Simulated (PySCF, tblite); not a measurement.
**C₆H₈BrFO: geometry, infrared bands and NMR shifts**

What infrared bands and NMR shifts should C₆H₈BrFO (`CC1(C)C[C@]1(F)C(=O)Br`) show?

Programs: tblite 0.8.0 and PySCF 2.14.0, with density-fitted response routines of our own. Each step states its level of theory. These are calculated values for one molecule in the gas phase, unless marked as measured. Atoms count from 0, in the outputs and in this text.

### 1 The starting structure

17 atoms, charge 0, multiplicity 1; geometry from: force field or distance geometry start.

Bonds of the start (Å): C0–C1 1.48, C1–C2 1.53, C1–C3 1.51, C3–C4 1.56, C4–F5 1.38, C4–C6 1.50, C6–O7 1.13, C6–Br8 1.96, C4–C1 1.49, C0–H9 1.13, C0–H10 1.12, C0–H11 1.09, C2–H12 1.09, C2–H13 1.10, C2–H14 1.13, C3–H15 1.10, C3–H16 1.13.

### 2 Optimising the geometry with GFN2-xTB

Job settings and geometry (Å):

```
{"job": {"kind": "relax", "xc": "GFN2-xTB", "basis": "xTB"}, "charge": 0, "multiplicity": 1}
C     -1.167000    -1.389300     0.587800
C     -0.460700    -0.171900     0.136000
C     -1.195000     0.878200    -0.698300
C      0.513300     0.440700     1.112400
C      0.994000    -0.360300    -0.133900
F      1.714500    -1.441500     0.334200
C      1.665500     0.474200    -1.187500
O      1.282500     0.614600    -2.238400
Br     3.306000     1.332200    -0.555300
H     -0.932900    -2.170000    -0.187900
H     -0.718300    -1.742400     1.550700
H     -2.247400    -1.293300     0.681600
H     -2.261000     0.800600    -0.476600
H     -1.016000     0.733200    -1.778100
H     -0.836400     1.908100    -0.400300
H      0.725100     1.516300     1.154100
H      0.626700    -0.117300     2.089800
```

The run is started by

```bash
$ OMP_NUM_THREADS=1 python probes_run.py task.json out
```

The driver reads the jobs from task.json and runs them one after another.

**Question.** This job is followed by: GFN2-xTB harmonic vibrations, gas phase; GIAO PBE0/pcSseg-1 NMR shielding, non-relativistic, gas phase. Predict these results of the whole session: strongest single infrared mode (GFN2-xTB); zero-point energy (GFN2-xTB); ¹³C shifts against TMS (PBE0/pcSseg-1); ¹H shifts against TMS (PBE0/pcSseg-1, means over atoms taken as alike); ¹⁹F shifts against CFCl3 (PBE0/pcSseg-1); ¹⁷O shifts against H2O (PBE0/pcSseg-1); ⁷⁹Br shifts against HBr (PBE0/pcSseg-1).

**Answer**, as computed:

| quantity | value |
| --- | --- |
| strongest single infrared mode (GFN2-xTB) | 1796 cm⁻¹, 365 km/mol |
| zero-point energy (GFN2-xTB) | 79.5 kcal/mol |
| ¹³C shifts against TMS (PBE0/pcSseg-1) | 193.0, 87.2, 39.6, 35.8, 22.5, 19.8 ppm |
| ¹H shifts against TMS (PBE0/pcSseg-1, means over atoms taken as alike) | 1.54, 1.49, 1.47, 1.31 ppm |
| ¹⁹F shifts against CFCl3 (PBE0/pcSseg-1) | -200.9 ppm |
| ¹⁷O shifts against H2O (PBE0/pcSseg-1) | 595.5 ppm |
| ⁷⁹Br shifts against HBr (PBE0/pcSseg-1) | 1057 ppm |

Over 131 steps the energy fell by 1.012 eV; of the close pairs, C6–O7 changed most, 1.127 to 1.190 Å. All 45 modes are real, so the xTB geometry is a minimum. The strongest single mode, at 1796 cm⁻¹, moves mainly C6 and O7. Unscaled tight-binding wavenumbers are off by several per cent, some by more. Its intensities can rank the bands wrongly. C6 stands next to heavy halogen, whose spin-orbit shielding this run leaves out, so the computed shift lies too far downfield, most of all for carbon beside Br or I. At PBE0/pcSseg-1: Shielding is most anisotropic at Br8 (span 2168 ppm, paramagnetic term -1556 ppm). Spin-orbit coupling is left out, which matters for shieldings and couplings at and beside the heavy atoms.

Wall-clock, with 17 atoms in the input: PBE0/pcSseg-1 NMR shielding in PySCF, 44 s, on one thread of Arm Neoverse V1. The hosts were shared with other jobs, which can slow a run.
